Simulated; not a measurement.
# Ca3Ru: one candidate structure, part 2 of 2

Aim: relax Ca3Ru from this start, anti-BiF3 (D0_3) type (Fm-3m, No. 225), and see where it ends.

DFT PBE, scalar-relativistic, plane waves, PAW. Earlier steps stand in the parts before.

**5. Relaxation repeated**

The input, input.yaml:

```yaml
crystal:
  lattice:
    - [0.0, 3.7381796346, 3.7381796346]
    - [3.7381796346, 0.0, 3.7381796346]
    - [3.7381796346, 3.7381796346, 0.0]
  atoms:
    - { symbol: Ca, position: [0.5, 0.5, 0.5] }
    - { symbol: Ca, position: [0.25, 0.25, 0.25] }
    - { symbol: Ca, position: [0.75, 0.75, 0.75] }
    - { symbol: Ru, position: [0.0, 0.0, 0.0] }
basis:
  ecutwfc: 420
kpoints:
  mp_grid: { grid: [12, 12, 12] }
hamiltonian:
  xc: pbe
scf:
  occupations: { method: gaussian, width: 0.1 }
output:
  forces: true
  stress: true
  eigenvalues: true
relax:
  adjacent_minimum: "off"
  f_tol: 0.01
  max_steps: 80
  cell: { stress_tol: 0.05 }
```

Started as:

```bash
dft run input.yaml --threads 1 --pin off --max-ram 2560MiB --backend cpu --events-out ev --progress --plain --runs-dir out
```

What it wrote (excerpt; [...] marks lines left out):

```text
Warning: RAYON_NUM_THREADS=1 ignored (pool sized by the plan → 1); use --threads N
[...]
Pseudopotentials: kind: paw
Pseudopotential: Ca, paw, valence charge 10, recommended cutoff 420 eV (normal), Ca.paw
Pseudopotential: Ru, paw, valence charge 16, recommended cutoff 420 eV (normal), Ru.paw
Functional definition: PBE
[...]
Crystal: 4 atoms, lattice volume = 104.475 Å³
Basis set: ecut = 420 eV, 2085 PW (Γ), exchange–correlation on 72×72×72 points (8 copies of the dense FFT grid, shifted against one another)
Bands: 28, of which v1, the nominal top of the filled ones, is band 23 counted from 1 (22 counted from 0)
Symmetry: 48 space group operations
Space group: Fm-3m (ITA 225), of the structure as read, at distance tolerance 4.7e-5 Å
k-points: 72 of 1728
[...]
SCF iter   1: F=—  HF=-11328.065757 eV  |F-HF|=—  |Δ(HF+E_count)|=         —  Δρ=3.78e-3  dr2=4.34e-2  ethr=1.77e-3  ⟨swp⟩=6.5  Hψ=8844  notcnv=0
[...]
  atom   1  Ca     0.00000000    -0.00000000     0.00000000
  atom   2  Ca    -0.00000000    -0.00000000     0.00000000
  atom   3  Ca     0.00000000     0.00000000     0.00000000
  atom   4  Ru    -0.00000000    -0.00000000     0.00000000
[...]
--- Stress (GPa, compression-positive) ---
        0.019322      -0.000000       0.000000
       -0.000000       0.019322      -0.000000
        0.000000       0.000000       0.019322
  P = ⅓ Tr σ = 0.0193 GPa (0.193 kbar)
--- Band table (eV; the first three rows and the last of 72) ---
[...]
--- Relaxed structure (1 steps of the walk, 1 accepted, 1 SCFs on fresh bases) ---
  F+E_penalty+E_count = -11328.06087461 eV   max|allowed force component| = 7.517e-18 eV/Å   (the final SCF, on the basis selected at the relaxed cell)
  cell:  # Å, volume = 104.4745 Å³
    - [0.0, 3.7381796346, 3.7381796346]
    - [3.7381796346, 0.0, 3.7381796346]
    - [3.7381796346, 3.7381796346, 0.0]
  atoms:
    - { symbol: Ca, position: [0.5, 0.5, 0.5] }
    - { symbol: Ca, position: [0.25, 0.25, 0.25] }
    - { symbol: Ca, position: [0.75, 0.75, 0.75] }
    - { symbol: Ru, position: [0.0, 0.0, 0.0] }
```

Run time: 40 s. Hardware: 1 thread of Arm Neoverse N1, shared host; peak memory 0.46 GiB.

The steps of the relaxation:

```csv
step,energy from step 1 (eV/cell),largest force component (eV/Å),pressure (GPa),volume (Å³)
1,0.0000,0.0000,0.02,104.47
2,0.0000,0.0000,0.02,104.47
```

Step 1 is the start. Step 2 repeats the geometry before it on a plane-wave basis chosen anew for that cell, so its energy need not be comparable with the rows above.

Lengths and angles in the start's conventional setting:

|  | before | after | change |
| --- | --- | --- | --- |
| a (Å) | 7.476 | 7.476 | 0.0 % |
| b (Å) | 7.476 | 7.476 | 0.0 % |
| c (Å) | 7.476 | 7.476 | 0.0 % |
| volume (Å³/atom) | 26.12 | 26.12 | 0.0 % |
| shortest distance (Å) | 3.237 | 3.237 | 0.0 % |
| space group (0.01 Å) | Fm-3m | Fm-3m | same |

Forces and stress were held to the start's 48 operations: a distortion of lower symmetry was not tested.

**6. Stability test: the unmoved cell on a coarse mesh**

The input, input.yaml:

```yaml
crystal:
  lattice:
    - [-3.7381796346, 0.0, -3.7381796346]
    - [-3.7381796346, -3.7381796346, 0.0]
    - [-7.4763592692, 3.7381796346, 3.7381796346]
  atoms:
    - { symbol: Ca, position: [0.25, 0.25, 0.25] }
    - { symbol: Ca, position: [0.75, 0.75, 0.75] }
    - { symbol: Ca, position: [0.625, 0.625, 0.125] }
    - { symbol: Ca, position: [0.125, 0.125, 0.625] }
    - { symbol: Ca, position: [0.875, 0.875, 0.375] }
    - { symbol: Ca, position: [0.375, 0.375, 0.875] }
    - { symbol: Ru, position: [0.0, 0.0, 0.0] }
    - { symbol: Ru, position: [0.5, 0.5, 0.5] }
basis:
  ecutwfc: 420
kpoints:
  mp_grid: { grid: [6, 6, 6] }
hamiltonian:
  xc: pbe
scf:
  occupations: { method: gaussian, width: 0.1 }
output:
  forces: true
  stress: true
  eigenvalues: true
```

Started as:

```bash
dft run input.yaml --threads 1 --pin off --max-ram 2560MiB --backend cpu --events-out ev --progress --plain --runs-dir out
```

What it wrote (excerpt; [...] marks lines left out):

```text
[...]
SCF converged after 7 iterations
Free energy (F): -22656.125866 eV
[...]
E sigma→0 (E₀):  -22656.119818 eV
Entropy (-TS):   -0.012097 eV (-1.512 meV/atom)
Fermi energy:    9.216351 eV
[...]
--- Forces (eV/Å), atoms counted from 1 ---
  atom   1  Ca     0.00000000     0.00000000     0.00000000
  atom   2  Ca    -0.00000000     0.00000000     0.00000000
  atom   3  Ca     0.00012953    -0.00012953    -0.00012953
  atom   4  Ca     0.00012953    -0.00012953    -0.00012953
  atom   5  Ca    -0.00012953     0.00012953     0.00012953
  atom   6  Ca    -0.00012953     0.00012953     0.00012953
  atom   7  Ru    -0.00000000     0.00000000     0.00000000
  atom   8  Ru    -0.00000000    -0.00000000     0.00000000
[...]
--- Stress (GPa, compression-positive) ---
        0.028343       0.014358       0.014358
        0.014358       0.028343      -0.014358
        0.014358      -0.014358       0.028343
  P = ⅓ Tr σ = 0.0283 GPa (0.283 kbar)
--- Band table (eV; the first three rows and the last of 32) ---
[...]
```

Wall time 30 s (1 thread of Arm Neoverse N1, shared host); peak memory 0.56 GiB.

The cell is 2 times the relaxed one, so that distortions of longer period can show.

**7. Random kick, then relaxation**

Atoms are moved at random (σ = 0.05 Å a coordinate) and the cell is strained at random by about 1.5 %.

The input, input.yaml:

```yaml
crystal:
  lattice:
    - [-3.7616353329, 0.0292192897, -3.7841212993]
    - [-3.6891197209, -3.8578236587, -0.0432963224]
    - [-7.3894529417, 3.912333481, 3.6210842856]
  atoms:
    - { symbol: Ca, position: [0.2515777323, 0.2400585625, 0.2365839848] }
    - { symbol: Ca, position: [0.7382000346, 0.7492998791, 0.7571456178] }
    - { symbol: Ca, position: [0.617032674, 0.6412752707, 0.1168518646] }
    - { symbol: Ca, position: [0.120499951, 0.1320433085, 0.6201507723] }
    - { symbol: Ca, position: [0.8765509907, 0.8673970152, 0.3845894258] }
    - { symbol: Ca, position: [0.3650720948, 0.3794935827, 0.8804317767] }
    - { symbol: Ru, position: [0.0255062525, -0.0221487122, 0.0032338543] }
    - { symbol: Ru, position: [0.5055602701, 0.5125810935, 0.5010127038] }
basis:
  ecutwfc: 420
kpoints:
  mp_grid: { grid: [6, 6, 6] }
hamiltonian:
  xc: pbe
scf:
  occupations: { method: gaussian, width: 0.1 }
output:
  forces: true
  stress: true
  eigenvalues: true
relax:
  adjacent_minimum: "off"
  f_tol: 0.015
  max_steps: 120
  cell: { stress_tol: 0.15 }
```

Started as:

```bash
dft run input.yaml --threads 1 --pin off --max-ram 2560MiB --backend cpu --events-out ev --progress --plain --runs-dir out
```

What it wrote:

```text
Warning: RAYON_NUM_THREADS=1 ignored (pool sized by the plan → 1); use --threads N
[... 9 set-up lines as earlier in the session ...]
Crystal: 8 atoms, lattice volume = 214.802 Å³
Basis set: ecut = 420 eV, 4173 PW (Γ), exchange–correlation on 72×72×128 points (8 copies of the dense FFT grid, shifted against one another)
Bands: 56, of which v1, the nominal top of the filled ones, is band 46 counted from 1 (45 counted from 0)
Symmetry: 1 space group operations
Space group: P1 (ITA 1), of the structure as read, at distance tolerance 6.0e-5 Å
k-points: 112 of 216 (time reversal used)
[... 8 set-up lines as earlier in the session ...]
SCF iter   1: F=—  HF=-22655.962777 eV  |F-HF|=—  |Δ(HF+E_count)|=         —  Δρ=3.89e-3  dr2=8.79e-2  ethr=1.77e-3  ⟨swp⟩=9.4  Hψ=28827  notcnv=0
preconditioner: auto → Kerker (q_TF=auto, 2.369 Å⁻¹)  [metal: Δε(μ)=0.030 eV  Ē_g=2.473 eV  σ=0.100 eV  W_gap=0.17  n_scr=46 (ndim 8)  ℏωp=13.4 eV  f_vac=0.000  D(μ)=2.60/eV (n_scr^D=16)]
SCF iter   2: F=—  HF=-22655.958569 eV  |F-HF|=—  |Δ(HF+E_count)|=   4.21e-3  Δρ=2.03e-3  dr2=2.18e-2  ethr=9.56e-5  ⟨swp⟩=1.0  Hψ=7289  notcnv=0  defer=4
SCF iter   3: F=—  HF=-22655.954921 eV  |F-HF|=—  |Δ(HF+E_count)|=   3.65e-3  Δρ=8.23e-4  dr2=4.61e-3  ethr=2.37e-5  ⟨swp⟩=2.0  Hψ=7340  notcnv=0  defer=4
SCF iter   4: F=—  HF=-22655.954306 eV  |F-HF|=—  |Δ(HF+E_count)|=   6.16e-4  Δρ=1.94e-4  dr2=1.96e-4  ethr=5.01e-6  ⟨swp⟩=2.0  Hψ=7172  notcnv=0  defer=4
SCF iter   5: F=—  HF=-22655.954269 eV  |F-HF|=—  |Δ(HF+E_count)|=   3.64e-5  Δρ=6.56e-5  dr2=1.50e-5  ethr=2.14e-7  ⟨swp⟩=2.0  Hψ=10951  notcnv=0  defer=4
SCF iter   6: F=—  HF=-22655.954452 eV  |F-HF|=—  |Δ(HF+E_count)|=   1.83e-4  Δρ=2.00e-5  dr2=1.54e-6  ethr=1.63e-8  ⟨swp⟩=2.0  Hψ=8261  notcnv=0  defer=245
SCF iter   7: F=-22655.954452 eV  HF=-22655.954452 eV  |F-HF|=2.66e-8  |Δ(HF+E_count)|=   2.95e-8  Δρ=4.38e-6  dr2=6.65e-8  ethr=1.09e-10  ⟨swp⟩=9.1  Hψ=31664  notcnv=0
SCF 1 converged in 7 iterations: F = -22655.954452 eV  dr2 = 6.65e-8
relax step   1: F+E_penalty+E_count = -22655.95445200 eV  Δ(F+E_penalty+E_count) = +0.000e0 eV  max|allowed force component| = 8.068e-1 eV/Å  Δτ_max = 0.0000 Å  P = -0.747 GPa  Ω = 214.802 Å³  (7 SCF iters, dr2 threshold 1.00e-7 eV, accepted)
Crystal: 8 atoms, lattice volume = 209.861 Å³
Basis set: ecut = 420 eV, 4107 PW (Γ), exchange–correlation on 72×72×128 points (8 copies of the dense FFT grid, shifted against one another)
[... 2 set-up lines as earlier in the session ...]
iter 1 solved again at ethr=1.45e-3 eV; its pass at ethr=3.10e-3 eV (dr2=1.34e0 eV) is discarded
SCF iter   1: F=—  HF=-22656.204621 eV  |F-HF|=—  |Δ(HF+E_count)|=         —  Δρ=1.25e-2  dr2=1.39e0  ethr=1.45e-3  ⟨swp⟩=1.0  Hψ=35182  notcnv=0
preconditioner: auto → Kerker (q_TF=auto, 2.378 Å⁻¹)  [metal: Δε(μ)=0.017 eV  Ē_g=2.428 eV  σ=0.100 eV  W_gap=0.09  n_scr=44 (ndim 8)  ℏωp=13.6 eV  f_vac=0.000  D(μ)=2.94/eV (n_scr^D=16)]
SCF iter   2: F=—  HF=-22656.103643 eV  |F-HF|=—  |Δ(HF+E_count)|=   1.01e-1  Δρ=5.21e-3  dr2=3.64e-1  ethr=1.45e-3  ⟨swp⟩=1.0  Hψ=6273  notcnv=0
SCF iter   3: F=—  HF=-22656.063245 eV  |F-HF|=—  |Δ(HF+E_count)|=   4.04e-2  Δρ=2.09e-3  dr2=5.44e-2  ethr=3.96e-4  ⟨swp⟩=1.0  Hψ=6272  notcnv=0
SCF iter   4: F=—  HF=-22656.056488 eV  |F-HF|=—  |Δ(HF+E_count)|=   6.76e-3  Δρ=6.15e-4  dr2=3.66e-3  ethr=5.91e-5  ⟨swp⟩=1.9  Hψ=6875  notcnv=0  defer=1
SCF iter   5: F=—  HF=-22656.056110 eV  |F-HF|=—  |Δ(HF+E_count)|=   3.78e-4  Δρ=2.11e-4  dr2=1.66e-4  ethr=3.98e-6  ⟨swp⟩=2.0  Hψ=11272  notcnv=0  defer=1
SCF iter   6: F=—  HF=-22656.056294 eV  |F-HF|=—  |Δ(HF+E_count)|=   1.85e-4  Δρ=6.22e-5  dr2=1.76e-5  ethr=1.81e-7  ⟨swp⟩=2.0  Hψ=7662  notcnv=0  defer=1
SCF iter   7: F=—  HF=-22656.056293 eV  |F-HF|=—  |Δ(HF+E_count)|=   1.35e-6  Δρ=2.12e-5  dr2=1.77e-6  ethr=1.91e-8  ⟨swp⟩=2.0  Hψ=7667  notcnv=0  defer=1
SCF iter   8: F=-22656.056293 eV  HF=-22656.056293 eV  |F-HF|=3.15e-8  |Δ(HF+E_count)|=   1.51e-7  Δρ=5.10e-6  dr2=7.82e-8  ethr=8.70e-10  ⟨swp⟩=8.2  Hψ=26103  notcnv=0
SCF 2 converged in 8 iterations: F = -22656.056293 eV  dr2 = 7.82e-8
relax step   2: F+E_penalty+E_count = -22656.05629292 eV  Δ(F+E_penalty+E_count) = -1.018e-1 eV  max|allowed force component| = 4.191e-1 eV/Å  Δτ_max = 0.1991 Å  P = +0.001 GPa  Ω = 209.861 Å³  energy of the carried Pulay correction = +3.886e-4 eV  (8 SCF iters, dr2 threshold 8.00e-7 eV, accepted)
Step cancelled. What follows is not a result of the run: it is the report of the last solve that finished, which converged after 8 SCF iterations.
Free energy (F): -22656.056293 eV
Harris-Foulkes:  -22656.056293 eV  (|F-HF|=3.15e-8)
Internal energy: -22656.042446 eV  (E = F + TS)
E sigma→0 (E₀):  -22656.049370 eV
Entropy (-TS):   -0.013847 eV (-1.731 meV/atom)
Fermi energy:    9.159066 eV
--- Per-component energies (eV) ---
  E_band       = -1263.322052
  E_kinetic    = 2702.321607
  E_local      = -8434.340204  (includes V_loc(G=0)·N_el)
  E_nonlocal   = 1076.699851
  E_hartree    = 2864.573109
  E_xc         = -1201.316967
  E_vxc        = -1500.959522  (∫ρ·V_xc dr)
  E_paw        = -12074.832957  (= ΣΔE_a)
  E_vpaw       = -836.193534  (= ΣTr[D̂ρ^β])
  E_aug_tail   = -0.000358  (compensation charges beyond the density's cutoff)
  E_ewald      = -7589.146526
  E_smearing   = -0.013847  (= −TS)
  E_closure    = -0.000000  (closes the sum)
  Σ components = -22656.056293   (vs F -22656.056293, Δ=0.00e0)
--- Forces (eV/Å), atoms counted from 1 ---
  atom   1  Ca     0.08599229     0.01900381    -0.12080730
  atom   2  Ca    -0.08433340     0.04747943     0.01863802
  atom   3  Ca     0.19408558    -0.41910274    -0.05445457
  atom   4  Ca     0.07708363    -0.25761992     0.08514714
  atom   5  Ca    -0.13162706     0.22687595    -0.02711086
  atom   6  Ca    -0.17918946     0.36981133     0.09164956
  atom   7  Ru    -0.01559494    -0.03188460     0.04966685
  atom   8  Ru     0.05360239     0.04542485    -0.04270546
  max |Σ_I F_I| component: 2.34e-5 eV/Å
--- Stress (GPa, compression-positive) ---
        0.092639       0.169595       1.319185
        0.169595      -0.143122      -0.630424
        1.319185      -0.630423       0.014671
  P = ⅓ Tr σ = -0.0119 GPa (-0.119 kbar)
--- Band table (eV; the first three rows and the last of 112) ---
  k-point 0: bands = ["-62.1151", "-62.1134", "-32.5208", "-32.4934", "-32.1404", "-32.1367", "-32.1251", "-32.1239", "-32.1121", "-32.1086", "-31.6395", "-31.6262", "-31.6184", "-31.6034", "-13.6359", "-13.6095", "-13.6033", "-13.5816", "-13.5590", "-13.5238", "-12.7632", "-12.7391", "-12.7213", "-12.7071", "-12.6957", "-12.6762", "-12.6581", "-12.6492", "-12.6298", "-12.6050", "-12.6033", "-12.5969", "4.5857", "6.5560", "6.9191", "7.7335", "7.8019", "8.1424", "8.1947", "8.2159", "8.2576", "8.2812", "8.3845", "8.4495", "8.4805", "9.4431", "9.5661", "9.7811", "9.9018", "9.9682", "10.5143", "10.7056", "10.8400", "11.0451", "11.0878", "11.1478"]
  k-point 1: bands = ["-62.1151", "-62.1134", "-32.5208", "-32.4935", "-32.1402", "-32.1368", "-32.1251", "-32.1239", "-32.1121", "-32.1086", "-31.6392", "-31.6268", "-31.6179", "-31.6036", "-13.6357", "-13.6093", "-13.6035", "-13.5819", "-13.5591", "-13.5241", "-12.7604", "-12.7361", "-12.7187", "-12.7121", "-12.6976", "-12.6768", "-12.6570", "-12.6446", "-12.6288", "-12.6074", "-12.6052", "-12.5997", "4.6545", "6.1275", "7.3610", "7.7592", "7.8258", "8.1177", "8.1674", "8.2005", "8.2596", "8.2867", "8.3949", "8.4299", "8.4497", "9.4853", "9.5992", "9.6789", "9.8634", "9.9437", "10.6173", "10.7238", "10.8480", "11.0284", "11.0675", "11.1523"]
  k-point 2: bands = ["-62.1151", "-62.1134", "-32.5207", "-32.4935", "-32.1398", "-32.1372", "-32.1251", "-32.1239", "-32.1121", "-32.1086", "-31.6386", "-31.6279", "-31.6171", "-31.6040", "-13.6352", "-13.6090", "-13.6037", "-13.5826", "-13.5593", "-13.5247", "-12.7523", "-12.7305", "-12.7238", "-12.7110", "-12.7016", "-12.6816", "-12.6499", "-12.6356", "-12.6266", "-12.6178", "-12.6096", "-12.6031", "4.8574", "5.6168", "7.8215", "7.8485", "7.8920", "8.0464", "8.0968", "8.1518", "8.2798", "8.3042", "8.3743", "8.3838", "8.5246", "9.3563", "9.5817", "9.6810", "9.7963", "9.8796", "10.7695", "10.8310", "10.9026", "10.9673", "11.0258", "11.1470"]
  k-point 111: bands = ["-62.1151", "-62.1134", "-32.5178", "-32.4905", "-32.1390", "-32.1369", "-32.1266", "-32.1252", "-32.1141", "-32.1103", "-31.6362", "-31.6289", "-31.6145", "-31.6092", "-13.6474", "-13.6299", "-13.6163", "-13.5833", "-13.5602", "-13.5292", "-12.7545", "-12.7515", "-12.6972", "-12.6932", "-12.6762", "-12.6680", "-12.6523", "-12.6339", "-12.6319", "-12.6197", "-12.6146", "-12.6096", "6.5885", "6.6017", "7.3663", "7.3825", "7.7989", "7.8161", "8.1420", "8.1517", "8.2624", "8.3160", "8.5333", "8.5731", "8.6695", "8.7035", "9.4033", "9.4150", "9.8553", "9.8846", "10.5399", "10.5866", "10.7260", "10.7921", "10.8113", "10.8768"]
End of that report.
Error: SIGTERM received: cancelled by the caller after 2 completed ionic steps
```

It took 7.6 min on 1 thread of Arm Neoverse N1, shared host.

Time ran out before the run ended; nothing from it is used below.

**8. Results**

This closing draws on all 2 parts. Changes of volume or cell count from the first structure of part 1.

Formation energies count from the elements, computed with the same settings in runs not shown here.

```
                          quantity                                                                      value
               cell (conventional)  a = 7.476 Å, b = 7.476 Å, c = 7.476 Å, α = 90.00°, β = 90.00°, γ = 90.00°
                       space group                                                            Fm-3m (No. 225)
                            volume                                                              26.12 Å³/atom
                   gap on the mesh                                                               none (metal)
formation energy from the elements                                                             +0.304 eV/atom
```

In words: The space group stayed Fm-3m, and from the first guess the volume went from 27.88 to 26.12 Å³/atom. The formation energy of +0.30 eV/atom is positive, so the elements lie lower than this structure; another structure of the compound can lie lower.
